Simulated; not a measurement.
**C3H9BSi: single point in a Gaussian basis from a Python script**

A script is to give a single point in a Gaussian basis; the system is C3H9BSi. SMILES: BC(=C)C[SiH3].

Program: an electronic-structure code, driven from Python. Level of theory: r2SCAN/cc-pVDZ. These are calculated values, not measurements.

**1. Starting point**

Bond lengths: B1–C2 1.511 Å, C2–C3 1.328 Å, C2–C4 1.558 Å, C4–Si5 1.910 Å, B1–H6 1.240 Å, B1–H7 1.190 Å, C3–H8 1.137 Å, C3–H9 1.100 Å, C4–H10 1.077 Å, C4–H11 1.050 Å, Si5–H12 1.494 Å, Si5–H13 1.417 Å, Si5–H14 1.477 Å. Angles (14 of 21 angles, heavy atoms first): B1–C2–C3 119.5°, B1–C2–C4 120.0°, C3–C2–C4 120.6°, C2–C4–Si5 107.0°, C2–B1–H6 122.0°, C2–B1–H7 123.0°, C2–C3–H8 118.6°, C2–C3–H9 125.6°, C2–C4–H10 107.6°, C2–C4–H11 109.9°, Si5–C4–H10 107.6°, Si5–C4–H11 110.2°, C4–Si5–H12 107.8°, C4–Si5–H13 107.8°.

No structure file is read: the coordinates are typed or built in the script.

**2. The code**

energy_c3h9bsi.py

```python
'''Single point of C3H9BSi.'''

import dft as az
import numpy as np
import pandas as pd

BASIS_SET = 'cc-pVDZ'
FUNCTIONAL = 'r2SCAN'


def main() -> None:
    geometry_ang = [
        ('B', (-1.3083, 1.3796, -0.4132)),
        ('C', (-0.1603, 0.7411, 0.3336)),
        ('C', (-0.1488, 0.769, 1.6608)),
        ('C', (0.9854, 0.0376, -0.4546)),
        ('Si', (0.468, -1.787, -0.6837)),
        ('H', (-2.215, 1.99, 0.1727)),
        ('H', (-1.3889, 1.381, -1.6002)),
        ('H', (0.7314, 0.3003, 2.207)),
        ('H', (-0.8842, 1.2825, 2.2969)),
        ('H', (1.0329, 0.4877, -1.4318)),
        ('H', (1.8813, 0.0956, 0.0893)),
        ('H', (0.3585, -2.4046, 0.6721)),
        ('H', (1.4725, -2.4281, -1.4513)),
        ('H', (-0.8375, -1.8739, -1.3687)),
    ]
    mol = az.Crystal.molecule()
    for symbol, xyz in geometry_ang:
        mol = mol.atom(symbol, xyz)

    job = mol.calculation()
    job = job.basis(gaussian=BASIS_SET)
    job = job.functional(FUNCTIONAL)
    job = job.forces()
    result = job.run()
    summary = result.report

    for key in ('converged', 'free_energy_ev', 'reference_energy_ev', 'n_frozen', 'n_occupied', 'n_virtual'):
        print(f'{key:22s} {summary[key]}')

    field = summary['mean_field']
    print('<S^2> =', round(abs(field['state']['spin_squared']), 4), ' all-electron relativity setting:', field['relativity'])
    print('passes:', field['passes'])
    if 'symmetry' in field:
        print('occupied orbitals by irrep:', field['symmetry']['occupied'])

    symbols = [site.symbol for site in mol.cartesian_sites]
    print('forces (eV/A)')
    for symbol, f in zip(symbols, summary['forces_ev_ang']):
        print(f'  {symbol:2s} {f[0]:9.4f} {f[1]:9.4f} {f[2]:9.4f}')

    charges = summary['charge_distribution']
    table = pd.DataFrame({'atom': symbols, 'mulliken': charges['mulliken_charges_e'], 'lowdin': charges['lowdin_charges_e']})
    print(table.round(3).to_string())
    print('dipole (e A):', np.round(charges['dipole_moment_e_ang'], 4) + 0.0)


if __name__ == '__main__':
    main()
```

**3. The run**

Run with:

```
> python energy_c3h9bsi.py
```

The log of the run:

```text
converged              True
free_energy_ev         -11806.775241816275
reference_energy_ev    -11806.775241816275
n_frozen               0
n_occupied             [23, 23]
n_virtual              [96, 96]
<S^2> = 0.0  all-electron relativity setting: none
passes: {'evaluations': 15, 'products': 12}
occupied orbitals by irrep: [{'A': 23}, {'A': 23}]
forces (eV/A)
  B    -1.3772    1.0077    0.1177
  C     1.0285   -0.6541   -1.6461
  C     1.3952   -0.3493    2.3290
  C    -3.1749   -0.1854    0.4461
  Si   -0.4862    1.0416    0.9958
  H     0.5378   -0.4114   -0.1022
  H     0.0772   -0.1371   -0.5212
  H    -0.9382    0.4392   -0.2909
  H    -0.0600   -0.1604   -0.3180
  H     0.4215    0.3601   -0.7139
  H     1.8169    0.1117    0.7464
  H    -0.0177   -0.1071    0.0457
  H     1.1151   -0.9528   -0.9200
  H    -0.3381   -0.0025   -0.1686
   atom  mulliken  lowdin
0     B     0.033  -0.138
1     C    -0.118  -0.078
2     C     0.010   0.094
3     C    -0.110  -0.027
4    Si     0.284   0.253
5     H    -0.044  -0.002
6     H    -0.053  -0.013
7     H     0.034   0.025
8     H     0.055   0.028
9     H     0.050   0.025
10    H     0.035   0.004
11    H    -0.057  -0.056
12    H    -0.067  -0.066
13    H    -0.050  -0.051
dipole (e A): [ 0.2231 -0.0305  0.1383]
```

Wall time 9.6 s (1 thread of Arm Neoverse V1, shared host); peak memory 0.29 GiB.

Lines on the test bed's own set-up are left out of the output.

A comment line of the script is reworded here; the code is as run.

**4. The run's own record**

The report of the run holds:

```
             item         value
SCF cycles in all            17
         orbitals           119
total energy (eV)  -11806.77524
```

**5. Results**

| quantity | value |
| --- | --- |
| total energy | -11806.7752 eV |
| largest force | 3.211 eV/Å |
| dipole moment | 1.27 D |

Forces reach 3.21 eV/Å, so the atoms aren't at rest. Reading the output:
- The geometry is a force-field or estimated start, not a minimum of this method, and the basis set is short of its limit.
- The Löwdin charges here are taken after orthogonalising the functions within each atom; they differ from plain Löwdin charges, and their signs can be unphysical.
